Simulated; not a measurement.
# SnGeO4: the cell at several levels of theory, part 2 of 3

The system is SnGeO4 (tetragonal host), a generated structure that needn't be the ground state.

Plane waves.

**3. Relaxation with r2SCAN**

Start: the result of step 2.

input.yaml

```yaml
crystal:
  lattice:
    - [3.4105048555, 0.0, 0.0]
    - [0.0, 3.4105048555, 0.0]
    - [0.0, 0.0, 5.7835638819]
  atoms:
    - { symbol: Ge, position: [0.5, 0.5, 0.5] }
    - { symbol: Sn, position: [0.0, 0.0, 0.0] }
    - { symbol: O, position: [0.5, 0.0, 0.6418520161] }
    - { symbol: O, position: [0.0, 0.5, 0.8271272149] }
    - { symbol: O, position: [0.0, 0.5, 0.3581479839] }
    - { symbol: O, position: [0.5, 0.0, 0.1728727851] }
kpoints:
  mp_grid: { grid: [6, 6, 4] }
hamiltonian:
  xc: r2scan
scf:
  occupations: { method: fermi_dirac, width: 0.02 }
relax:
  f_tol: 0.005
  cell: {}
output:
  write_density: true
  write_potential: true
  elf: true
  volumetric_format: npy
```

On the command line:

```sh
$ dft run input.yaml --threads 4 --pin off --max-ram 6451MiB --backend cpu --events-out ev --progress --plain --runs-dir out
```

The log of the run:

```text
Warning: RAYON_NUM_THREADS=4 ignored (pool sized by the plan → 4); use --threads N
Engine: dft, x86_64-unknown-linux-gnu
Pseudopotentials: kind: paw
Pseudopotential: Ge, paw, valence charge 14, recommended cutoff 500 eV (meta_gga), Ge.paw
Pseudopotential: Sn, paw, valence charge 14, recommended cutoff 500 eV (meta_gga), Sn.paw
Pseudopotential: O, paw, valence charge 6, recommended cutoff 500 eV (meta_gga), O.paw
Functional definition: r2SCAN
  parameter k0 = 0.174
  parameter k1 = 0.065
  parameter a1 = 4.9479
  exchange = r2scan_x(k0 = k0, k1 = k1, a1 = a1)
  correlation = r2scan_c
Crystal: 6 atoms, lattice volume = 67.272 Å³
Basis set: ecut = 500 eV, 1725 PW (Γ), exchange–correlation on 100×100×180 points (64 copies of the dense FFT grid, shifted against one another)
Bands: 32, of which v1, the nominal top of the filled ones, is band 26 counted from 1 (25 counted from 0)
Symmetry: 8 space group operations
Space group: P-4m2 (ITA 115), of the structure as read, at distance tolerance 4.1e-5 Å
k-points: 30 of 144 (time reversal used)
Non-local potential: Ge, projectors of the file, l = 0: 2, l = 1: 2, l = 2: 3, l = 3: 1
Non-local potential: Sn, projectors of the file, l = 0: 2, l = 1: 2, l = 2: 2, l = 3: 2
Non-local potential: O, projectors of the file, l = 0: 2, l = 1: 2, l = 2: 1
PAW form: soft (Blöchl's): semilocal exchange-correlation on the pseudo side does not see the compensation charge
PAW frozen core: Ge, regenerated for the run's functional (the file was generated under x = pbe(κ = 0.804, μ = 0.2195149727645171), c = pbe(β = 0.06672455060314922))
PAW frozen core: Sn, regenerated for the run's functional (the file was generated under x = pbe(κ = 0.804, μ = 0.2195149727645171), c = pbe(β = 0.06672455060314922))
PAW frozen core: O, regenerated for the run's functional (the file was generated under x = pbe(κ = 0.804, μ = 0.2195149727645171), c = pbe(β = 0.06672455060314922))
PAW one-centre angular grid: Ge, 590 points (default); XC on 160 Gauss nodes
PAW one-centre angular grid: Sn, 590 points (default); XC on 249 of its mesh's 2787 points in the sphere
PAW one-centre angular grid: O, 302 points (default); XC on 160 Gauss nodes
Initial density: superposition of atomic densities (neutral atoms: chi_scale 0, normalization atom), corrected by the library's trained network
Initial wavefunctions: pseudopotential atomic-orbital guess
Functional: x = r2scan, c = r2scan; τ floored in thin density (d = 2e-4 eV/Å³)
SCF iter   1: F=—  HF=-12614.519766 eV  |F-HF|=—  |Δ(HF+E_count)|=         —  Δρ=1.05e-2  dr2=5.71e-2  dr2_τ=2.52e-1  ethr=1.77e-3  ⟨swp⟩=6.0  Hψ=4313  notcnv=0
preconditioner: auto → Resta (q_TF=auto, 2.614 Å⁻¹)  ε∞=3.4  [insulator: Δε(μ)=1.246 eV  Ē_g=20.933 eV  σ=0.020 eV  W_gap=1.00  n_scr=20 (ndim 8)  ℏωp=32.6 eV  f_vac=0.018  D(μ)=0.00/eV (n_scr^D=0)  ε∞_Penn≈3.4]
SCF iter   2: F=—  HF=-12614.603569 eV  |F-HF|=—  |Δ(HF+E_count)|=   8.38e-2  Δρ=5.90e-3  dr2=1.38e-2  dr2_τ=1.07e-3  ethr=1.10e-4  ⟨swp⟩=2.3  Hψ=2122  notcnv=0  defer=46
SCF iter   3: F=—  HF=-12614.602873 eV  |F-HF|=—  |Δ(HF+E_count)|=   6.96e-4  Δρ=1.49e-3  dr2=8.22e-4  dr2_τ=7.70e-5  ethr=2.65e-5  ⟨swp⟩=2.2  Hψ=1457  notcnv=0  defer=46
SCF iter   4: F=—  HF=-12614.602743 eV  |F-HF|=—  |Δ(HF+E_count)|=   1.30e-4  Δρ=3.84e-4  dr2=8.69e-5  dr2_τ=1.59e-5  ethr=1.58e-6  ⟨swp⟩=2.2  Hψ=1661  notcnv=0  defer=46
SCF iter   5: F=—  HF=-12614.602729 eV  |F-HF|=—  |Δ(HF+E_count)|=   1.38e-5  Δρ=1.61e-4  dr2=1.03e-5  dr2_τ=1.30e-6  ethr=1.67e-7  ⟨swp⟩=2.0  Hψ=1694  notcnv=0  defer=46
SCF iter   6: F=—  HF=-12614.602735 eV  |F-HF|=—  |Δ(HF+E_count)|=   6.29e-6  Δρ=7.66e-5  dr2=3.10e-6  dr2_τ=4.41e-7  ethr=1.98e-8  ⟨swp⟩=2.3  Hψ=1636  notcnv=0  defer=46
SCF iter   7: F=—  HF=-12614.602734 eV  |F-HF|=—  |Δ(HF+E_count)|=   5.63e-7  Δρ=1.87e-5  dr2=1.65e-7  dr2_τ=2.05e-8  ethr=5.96e-9  ⟨swp⟩=2.0  Hψ=1692  notcnv=0  defer=46
SCF iter   8: F=-12614.602734 eV  HF=-12614.602734 eV  |F-HF|=3.72e-8  |Δ(HF+E_count)|=   1.65e-8  Δρ=8.37e-6  dr2=5.23e-8  dr2_τ=3.05e-9  ethr=1.92e-10  ⟨swp⟩=9.3  Hψ=6156  notcnv=0
SCF 1 converged in 8 iterations: F = -12614.602734 eV  dr2 = 5.23e-8
relax step   1: F+E_penalty+E_count = -12614.60273446 eV  Δ(F+E_penalty+E_count) = +0.000e0 eV  max|allowed force component| = 3.975e-1 eV/Å  Δτ_max = 0.0000 Å  P = -8.420 GPa  Ω = 67.272 Å³  (8 SCF iters, dr2 threshold 1.00e-7 eV, accepted)
Crystal: 6 atoms, lattice volume = 64.495 Å³
Basis set: ecut = 500 eV, 1653 PW (Γ), exchange–correlation on 100×100×180 points (64 copies of the dense FFT grid, shifted against one another)
Initial density: handed on by an earlier stage of this run
Initial wavefunctions: those handed on with the density
iter 1 solved again at ethr=4.38e-5 eV; its pass at ethr=3.10e-3 eV (dr2=2.28e-2 eV) is discarded
SCF iter   1: F=—  HF=-12614.639613 eV  |F-HF|=—  |Δ(HF+E_count)|=         —  Δρ=6.66e-3  dr2=2.24e-2  dr2_τ=6.91e-2  ethr=4.38e-5  ⟨swp⟩=2.0  Hψ=4815  notcnv=0
preconditioner: auto → none  [insulator: Δε(μ)=1.461 eV  Ē_g=21.316 eV  σ=0.020 eV  W_gap=1.00  n_scr=16 (ndim 8)  ℏωp=33.3 eV  f_vac=0.011  D(μ)=0.00/eV (n_scr^D=0)  ε∞_Penn≈3.4]
SCF iter   2: F=—  HF=-12614.677788 eV  |F-HF|=—  |Δ(HF+E_count)|=   3.82e-2  Δρ=2.82e-3  dr2=2.59e-3  dr2_τ=5.95e-4  ethr=4.30e-5  ⟨swp⟩=3.0  Hψ=1878  notcnv=0
SCF iter   3: F=—  HF=-12614.678070 eV  |F-HF|=—  |Δ(HF+E_count)|=   2.82e-4  Δρ=1.60e-3  dr2=9.98e-4  dr2_τ=1.40e-4  ethr=4.98e-6  ⟨swp⟩=2.1  Hψ=1501  notcnv=0
SCF iter   4: F=—  HF=-12614.678001 eV  |F-HF|=—  |Δ(HF+E_count)|=   6.90e-5  Δρ=6.25e-4  dr2=1.19e-4  dr2_τ=2.01e-5  ethr=1.92e-6  ⟨swp⟩=2.1  Hψ=1447  notcnv=0
SCF iter   5: F=—  HF=-12614.678009 eV  |F-HF|=—  |Δ(HF+E_count)|=   8.30e-6  Δρ=1.34e-4  dr2=4.26e-6  dr2_τ=7.90e-7  ethr=2.29e-7  ⟨swp⟩=2.0  Hψ=1279  notcnv=0
SCF iter   6: F=-12614.678010 eV  HF=-12614.678010 eV  |F-HF|=5.11e-8  |Δ(HF+E_count)|=   9.92e-7  Δρ=2.69e-5  dr2=2.60e-7  dr2_τ=2.85e-8  ethr=1.15e-9  ⟨swp⟩=9.4  Hψ=6690  notcnv=0
SCF 2 converged in 6 iterations: F = -12614.678010 eV  dr2 = 2.60e-7
  Residual-converged pass: ⟨swp⟩=1.0  Hψ=1081  notcnv=0  max |occ|·‖R‖ = 7.1e-9 eV (tolerance 1.0e-8 eV)  dr2=2.60e-7  dr2_τ=2.85e-8  dr2_onsite=4.23e-8  max |Δocc| = 1.7e-26
relax step   2: F+E_penalty+E_count = -12614.67800994 eV  Δ(F+E_penalty+E_count) = -7.528e-2 eV  max|allowed force component| = 2.601e-1 eV/Å  Δτ_max = 0.0148 Å  P = -1.266 GPa  Ω = 64.495 Å³  energy of the carried Pulay correction = +1.638e-3 eV  (6 SCF iters, dr2 threshold 6.00e-7 eV, accepted)
Crystal: 6 atoms, lattice volume = 64.171 Å³
Basis set: ecut = 500 eV, 1621 PW (Γ), exchange–correlation on 100×100×180 points (64 copies of the dense FFT grid, shifted against one another)
iter 1 solved again at ethr=4.54e-6 eV; its pass at ethr=3.10e-3 eV (dr2=2.36e-3 eV) is discarded
SCF iter   1: F=—  HF=-12614.682005 eV  |F-HF|=—  |Δ(HF+E_count)|=         —  Δρ=2.51e-3  dr2=2.43e-3  dr2_τ=1.60e-2  ethr=4.54e-6  ⟨swp⟩=2.1  Hψ=4532  notcnv=0
preconditioner: auto → Resta (q_TF=auto, 2.634 Å⁻¹)  ε∞=3.5  [insulator: Δε(μ)=1.544 eV  Ē_g=21.344 eV  σ=0.020 eV  W_gap=1.00  n_scr=20 (ndim 8)  ℏωp=33.4 eV  f_vac=0.016  D(μ)=0.00/eV (n_scr^D=0)  ε∞_Penn≈3.5]
SCF iter   2: F=—  HF=-12614.683012 eV  |F-HF|=—  |Δ(HF+E_count)|=   1.01e-3  Δρ=9.33e-4  dr2=2.78e-4  dr2_τ=6.36e-5  ethr=4.54e-6  ⟨swp⟩=2.0  Hψ=1621  notcnv=0
SCF iter   3: F=—  HF=-12614.683030 eV  |F-HF|=—  |Δ(HF+E_count)|=   1.81e-5  Δρ=4.43e-4  dr2=6.34e-5  dr2_τ=7.39e-6  ethr=5.34e-7  ⟨swp⟩=2.5  Hψ=1351  notcnv=0
SCF iter   4: F=—  HF=-12614.683041 eV  |F-HF|=—  |Δ(HF+E_count)|=   1.04e-5  Δρ=1.22e-4  dr2=7.15e-6  dr2_τ=1.37e-6  ethr=1.22e-7  ⟨swp⟩=2.0  Hψ=1275  notcnv=0
SCF iter   5: F=-12614.683041 eV  HF=-12614.683041 eV  |F-HF|=1.23e-7  |Δ(HF+E_count)|=   3.14e-7  Δρ=3.21e-5  dr2=3.44e-7  dr2_τ=3.21e-8  ethr=1.15e-9  ⟨swp⟩=7.4  Hψ=6700  notcnv=0
SCF 3 converged in 5 iterations: F = -12614.683041 eV  dr2 = 3.44e-7
relax step   3: F+E_penalty+E_count = -12614.68304110 eV  Δ(F+E_penalty+E_count) = -5.031e-3 eV  max|allowed force component| = 2.325e-2 eV/Å  Δτ_max = 0.0136 Å  P = -0.088 GPa  Ω = 64.171 Å³  energy of the carried Pulay correction = +1.833e-3 eV  (5 SCF iters, dr2 threshold 6.00e-7 eV, accepted)
Crystal: 6 atoms, lattice volume = 64.279 Å³
Basis set: ecut = 500 eV, 1629 PW (Γ), exchange–correlation on 100×100×180 points (64 copies of the dense FFT grid, shifted against one another)
iter 1 solved again at ethr=4.15e-7 eV; its pass at ethr=3.10e-3 eV (dr2=2.16e-4 eV) is discarded
SCF iter   1: F=—  HF=-12614.683523 eV  |F-HF|=—  |Δ(HF+E_count)|=         —  Δρ=9.06e-4  dr2=2.26e-4  dr2_τ=2.30e-3  ethr=4.15e-7  ⟨swp⟩=2.9  Hψ=4796  notcnv=0
preconditioner: auto → none  [insulator: Δε(μ)=1.551 eV  Ē_g=21.336 eV  σ=0.020 eV  W_gap=1.00  n_scr=16 (ndim 8)  ℏωp=33.4 eV  f_vac=0.016  D(μ)=0.00/eV (n_scr^D=0)  ε∞_Penn≈3.5]
SCF iter   2: F=—  HF=-12614.683924 eV  |F-HF|=—  |Δ(HF+E_count)|=   4.01e-4  Δρ=4.80e-4  dr2=7.51e-5  dr2_τ=1.01e-5  ethr=4.15e-7  ⟨swp⟩=2.0  Hψ=1618  notcnv=0
SCF iter   3: F=—  HF=-12614.683919 eV  |F-HF|=—  |Δ(HF+E_count)|=   4.60e-6  Δρ=2.69e-4  dr2=2.29e-5  dr2_τ=3.58e-6  ethr=1.44e-7  ⟨swp⟩=2.0  Hψ=1412  notcnv=0
SCF iter   4: F=—  HF=-12614.683918 eV  |F-HF|=—  |Δ(HF+E_count)|=   1.12e-6  Δρ=4.54e-5  dr2=6.52e-7  dr2_τ=1.18e-7  ethr=4.40e-8  ⟨swp⟩=2.0  Hψ=1259  notcnv=0
SCF iter   5: F=-12614.683918 eV  HF=-12614.683918 eV  |F-HF|=2.44e-8  |Δ(HF+E_count)|=   6.27e-9  Δρ=1.89e-5  dr2=7.64e-8  dr2_τ=1.01e-8  ethr=1.02e-9  ⟨swp⟩=9.1  Hψ=6091  notcnv=0
SCF 4 converged in 5 iterations: F = -12614.683918 eV  dr2 = 7.64e-8
relax step   4: F+E_penalty+E_count = -12614.68391796 eV  Δ(F+E_penalty+E_count) = -8.769e-4 eV  max|allowed force component| = 2.165e-2 eV/Å  Δτ_max = 0.0044 Å  P = -0.018 GPa  Ω = 64.279 Å³  energy of the carried Pulay correction = +1.768e-3 eV  (5 SCF iters, dr2 threshold 5.28e-7 eV, accepted)
Crystal: 6 atoms, lattice volume = 64.421 Å³
iter 1 solved again at ethr=3.91e-7 eV; its pass at ethr=3.10e-3 eV (dr2=2.03e-4 eV) is discarded
SCF iter   1: F=—  HF=-12614.683633 eV  |F-HF|=—  |Δ(HF+E_count)|=         —  Δρ=9.31e-4  dr2=2.08e-4  dr2_τ=3.30e-3  ethr=3.91e-7  ⟨swp⟩=2.4  Hψ=4695  notcnv=0
preconditioner: auto → none  [insulator: Δε(μ)=1.563 eV  Ē_g=21.330 eV  σ=0.020 eV  W_gap=1.00  n_scr=16 (ndim 8)  ℏωp=33.4 eV  f_vac=0.016  D(μ)=0.00/eV (n_scr^D=0)  ε∞_Penn≈3.4]
SCF iter   2: F=—  HF=-12614.684153 eV  |F-HF|=—  |Δ(HF+E_count)|=   5.20e-4  Δρ=4.60e-4  dr2=5.38e-5  dr2_τ=6.06e-6  ethr=3.91e-7  ⟨swp⟩=2.0  Hψ=1616  notcnv=0
SCF iter   3: F=—  HF=-12614.684154 eV  |F-HF|=—  |Δ(HF+E_count)|=   1.01e-6  Δρ=2.43e-4  dr2=2.06e-5  dr2_τ=3.24e-6  ethr=1.03e-7  ⟨swp⟩=2.0  Hψ=1428  notcnv=0
SCF iter   4: F=—  HF=-12614.684152 eV  |F-HF|=—  |Δ(HF+E_count)|=   2.60e-6  Δρ=5.36e-5  dr2=1.07e-6  dr2_τ=1.43e-7  ethr=3.97e-8  ⟨swp⟩=2.0  Hψ=1332  notcnv=0
SCF iter   5: F=—  HF=-12614.684152 eV  |F-HF|=—  |Δ(HF+E_count)|=   8.30e-8  Δρ=2.25e-5  dr2=1.34e-7  dr2_τ=1.88e-8  ethr=2.05e-9  ⟨swp⟩=2.0  Hψ=1353  notcnv=0
SCF iter   6: F=-12614.684152 eV  HF=-12614.684152 eV  |F-HF|=4.15e-9  |Δ(HF+E_count)|=   3.31e-8  Δρ=5.39e-6  dr2=5.67e-9  dr2_τ=1.18e-9  ethr=1.87e-10  ⟨swp⟩=8.1  Hψ=5642  notcnv=0
SCF 5 converged in 6 iterations: F = -12614.684152 eV  dr2 = 5.67e-9
relax step   5: F+E_penalty+E_count = -12614.68415168 eV  Δ(F+E_penalty+E_count) = -2.337e-4 eV  max|allowed force component| = 3.124e-3 eV/Å  Δτ_max = 0.0045 Å  P = +0.007 GPa  Ω = 64.421 Å³  energy of the carried Pulay correction = +1.683e-3 eV  (6 SCF iters, dr2 threshold 9.73e-8 eV, accepted)
Initial wavefunctions: pseudopotential atomic-orbital guess (no wavefunctions were taken with the density)
iter 1 solved again at ethr=4.50e-8 eV; its pass at ethr=3.10e-3 eV (dr2=2.34e-5 eV) is discarded
SCF iter   1: F=—  HF=-12614.682289 eV  |F-HF|=—  |Δ(HF+E_count)|=         —  Δρ=1.37e-4  dr2=1.16e-6  dr2_τ=4.90e-6  ethr=4.50e-8  ⟨swp⟩=3.0  Hψ=6868  notcnv=0
preconditioner: auto → none  [insulator: Δε(μ)=1.557 eV  Ē_g=21.331 eV  σ=0.020 eV  W_gap=1.00  n_scr=16 (ndim 8)  ℏωp=33.4 eV  f_vac=0.016  D(μ)=0.00/eV (n_scr^D=0)  ε∞_Penn≈3.4]
SCF iter   2: F=—  HF=-12614.682290 eV  |F-HF|=—  |Δ(HF+E_count)|=   5.97e-7  Δρ=6.87e-5  dr2=3.17e-7  dr2_τ=3.37e-7  ethr=2.23e-9  ⟨swp⟩=2.2  Hψ=1662  notcnv=0
SCF iter   3: F=—  HF=-12614.682290 eV  |F-HF|=—  |Δ(HF+E_count)|=   6.26e-7  Δρ=1.22e-5  dr2=3.26e-8  dr2_τ=1.05e-8  ethr=6.09e-10  ⟨swp⟩=2.0  Hψ=1408  notcnv=0
SCF iter   4: F=—  HF=-12614.682290 eV  |F-HF|=—  |Δ(HF+E_count)|=   4.57e-9  Δρ=2.80e-6  dr2=2.57e-9  dr2_τ=7.26e-10  ethr=6.28e-11  ⟨swp⟩=2.0  Hψ=1740  notcnv=0
SCF iter   5: F=—  HF=-12614.682290 eV  |F-HF|=—  |Δ(HF+E_count)|=  2.60e-10  Δρ=8.64e-7  dr2=2.24e-10  dr2_τ=5.02e-11  ethr=4.94e-12  ⟨swp⟩=2.0  Hψ=1364  notcnv=0
SCF iter   6: F=—  HF=-12614.682290 eV  |F-HF|=—  |Δ(HF+E_count)|=  1.66e-10  Δρ=4.49e-7  dr2=1.12e-10  dr2_τ=1.37e-11  ethr=1.00e-12  ⟨swp⟩=7.0  Hψ=4484  notcnv=0
SCF iter   7: F=-12614.682290 eV  HF=-12614.682290 eV  |F-HF|=3.64e-12  |Δ(HF+E_count)|=  1.27e-11  Δρ=7.96e-8  dr2=1.48e-12  dr2_τ=4.56e-13  ethr=1.00e-12  ⟨swp⟩=6.4  Hψ=4249  notcnv=0
SCF 6 converged in 7 iterations: F = -12614.682290 eV  dr2 = 1.48e-12
relax step   6: F+E_penalty+E_count = -12614.68229029 eV  Δ(F+E_penalty+E_count) = +1.861e-3 eV  max|allowed force component| = 3.555e-3 eV/Å  Δτ_max = 0.0000 Å  P = +0.026 GPa  Ω = 64.421 Å³  stress off target by 4.03e-2 GPa  SCF on the basis re-selected at this cell (its energy is not comparable with the rows above)  (7 SCF iters)
basis re-selected at this cell: Δ(F+E_penalty+E_count) = +1.861e-3 eV, ΔP = +0.020 GPa vs the last step (what re-selecting the basis moved, of the pressure what is left beyond the Pulay correction that the steps carried, after the strain that the cell walked since its last selection, with what the two solves' SCF thresholds leave and, on support functions, any second-order correction that the steps lacked; it is no measure of the basis error at this ecutwfc). This SCF's stress stands 4.03e-2 GPa from its target on what of the cell is left free (relax.cell.stress_tol is 5.00e-2 GPa) and its largest allowed force component is 3.55e-3 eV/Å (relax.f_tol is 5.00e-3 eV/Å): within both
SCF converged after 7 iterations
Free energy (F): -12614.682290 eV
Harris-Foulkes:  -12614.682290 eV  (|F-HF|=3.64e-12)
Internal energy: -12614.682290 eV  (E = F + TS)
E sigma→0 (E₀):  -12614.682290 eV
Fermi energy:    9.992055 eV
--- Per-component energies (eV) ---
  E_band       = -193.858083
  E_kinetic    = 1007.767911
  E_local      = -4066.806890  (includes V_loc(G=0)·N_el)
  E_nonlocal   = 586.498505
  E_hartree    = 1849.268699
  E_xc         = -733.066589
  E_vxc        = -589.203564  (∫ρ·V_xc dr)
  E_paw        = -6852.528193  (= ΣΔE_a)
  E_vpaw       = -867.227795  (= ΣTr[D̂ρ^β])
  E_aug_tail   = 0.003961  (compensation charges beyond the density's cutoff)
  E_vtau       = 36.572369  (kinetic-family band-sum trace: ∫τ·v_τ [+ j·A + Jᵃ·Aᵃ] dr)
  E_ewald      = -4405.341483
  E_core_change = -0.478210  (= ΣΔE_core)
  E_smearing   = -0.000000  (= −TS)
  E_closure    = 0.000000  (closes the sum)
  Σ components = -12614.682290   (vs F -12614.682290, Δ=0.00e0)
--- Forces (eV/Å), atoms counted from 1 ---
  atom   1  Ge     0.00000000     0.00000000     0.00000000
  atom   2  Sn    -0.00000000    -0.00000000    -0.00000000
  atom   3  O     -0.00000000    -0.00000000    -0.00030073
  atom   4  O     -0.00000000    -0.00000000    -0.00355484
  atom   5  O     -0.00000000    -0.00000000     0.00030073
  atom   6  O     -0.00000000    -0.00000000     0.00355484
  max |Σ_I F_I| component: 4.16e-17 eV/Å
--- Stress (GPa, compression-positive) ---
        0.019405      -0.000000      -0.000000
       -0.000000       0.019405      -0.000000
       -0.000000      -0.000000       0.040272
  P = ⅓ Tr σ = 0.0264 GPa (0.264 kbar)
--- Band table (eV; the first three rows and the last of 30) ---
  k-point 0: bands = ["-15.6378", "-15.5385", "-15.4935", "-15.4935", "-15.2689", "-12.5150", "-11.4929", "-11.3676", "-11.3676", "-11.0946", "-11.0756", "-8.8947", "-8.6404", "-6.9998", "3.3180", "4.0582", "4.0582", "5.9484", "6.4818", "6.4818", "7.1863", "7.1930", "7.1930", "8.8947", "9.0788", "9.0788", "10.7702", "13.9700", "16.1695", "17.8956", "20.2960", "20.9330"]
  k-point 1: bands = ["-15.6378", "-15.5385", "-15.4934", "-15.4934", "-15.2689", "-12.5270", "-11.4745", "-11.3679", "-11.3679", "-11.0756", "-10.9230", "-9.6017", "-8.0869", "-7.0155", "3.6980", "4.1828", "4.1828", "6.0182", "6.0182", "6.0376", "6.5318", "7.5395", "7.5395", "8.2843", "9.0777", "9.0777", "11.6172", "13.9598", "16.2259", "17.4529", "20.8766", "21.2021"]
  k-point 2: bands = ["-15.6378", "-15.5385", "-15.4934", "-15.4934", "-15.2689", "-12.5380", "-11.4628", "-11.3682", "-11.3682", "-11.0756", "-10.5397", "-10.2216", "-7.8217", "-7.0364", "4.3477", "4.3477", "4.7406", "4.7989", "5.6493", "5.6493", "6.8908", "7.5436", "7.7518", "7.7518", "9.0760", "9.0760", "12.3261", "13.9008", "16.2213", "17.1046", "21.3953", "21.6419"]
  k-point 29: bands = ["-15.5772", "-15.5772", "-15.4790", "-15.3805", "-15.2986", "-12.1186", "-12.1186", "-11.2437", "-11.2181", "-11.1625", "-8.8023", "-8.8023", "-7.9406", "-7.9406", "-0.2347", "1.5041", "3.9176", "4.0947", "6.0359", "6.0359", "6.5780", "6.5780", "7.9312", "7.9786", "8.1198", "8.7891", "16.8039", "16.9200", "19.1303", "19.1303", "19.9704", "19.9829"]
--- Relaxed structure (5 steps of the walk, 5 accepted, 1 SCFs on fresh bases) ---
  F+E_penalty+E_count = -12614.68229029 eV   max|allowed force component| = 3.555e-3 eV/Å   (the final SCF, on the basis selected at the relaxed cell)
  cell:  # Å, volume = 64.4207 Å³
    - [3.367966376400805, -4.037583708733069e-35, -1.453530135143905e-33]
    - [-4.037583708733069e-35, 3.367966376400805, 0.0]
    - [-2.4649090815145785e-33, 0.0, 5.679232736735876]
  atoms:
    - { symbol: Ge, position: [0.5, 0.5, 0.5] }
    - { symbol: Sn, position: [-4.47058310691962e-35, -1.2875061811608814e-85, -7.029849120444e-21] }
    - { symbol: O, position: [0.5, 6.681911775230489e-52, 0.6405288529520757] }
    - { symbol: O, position: [-1.2870573470973834e-33, 0.5, 0.8273458623712083] }
    - { symbol: O, position: [2.0941152448202406e-34, 0.5, 0.3594711470479244] }
    - { symbol: O, position: [0.5, 6.681911775230489e-52, 0.17265413762879145] }
```

It took 17 s on 4 threads of AMD EPYC 7R43 (Zen 3), shared host; peak memory 0.57 GiB.

The steps:

```csv
step,energy change (meV/atom),largest force (eV/Å),pressure (GPa),volume (Å³/atom)
1,0.0,0.3975,-8.42,11.212
2,-12.5,0.2601,-1.27,10.749
3,-13.4,0.0233,-0.09,10.695
4,-13.5,0.0216,-0.02,10.713
5,-13.6,0.0031,0.01,10.737
6,-13.3,0.0036,0.03,10.737
```

Step 6 solves the same cell on a plane-wave basis chosen anew, so the energy can jump there without a move.

The table lists every geometry solved, with passes on a fresh basis, whose energies don't compare exactly with the rows above.

|  | before | after | change |
| --- | --- | --- | --- |
| a (Å) | 3.411 | 3.368 | -1.25 % |
| c (Å) | 5.784 | 5.679 | -1.80 % |
| volume (Å³/atom) | 11.212 | 10.737 | -4.24 % |
| shortest distance (Å) | 1.892 | 1.864 | -1.52 % |
| space group | P-4m2 | P-4m2 | same |

(Part 2 of 3 ends here.)
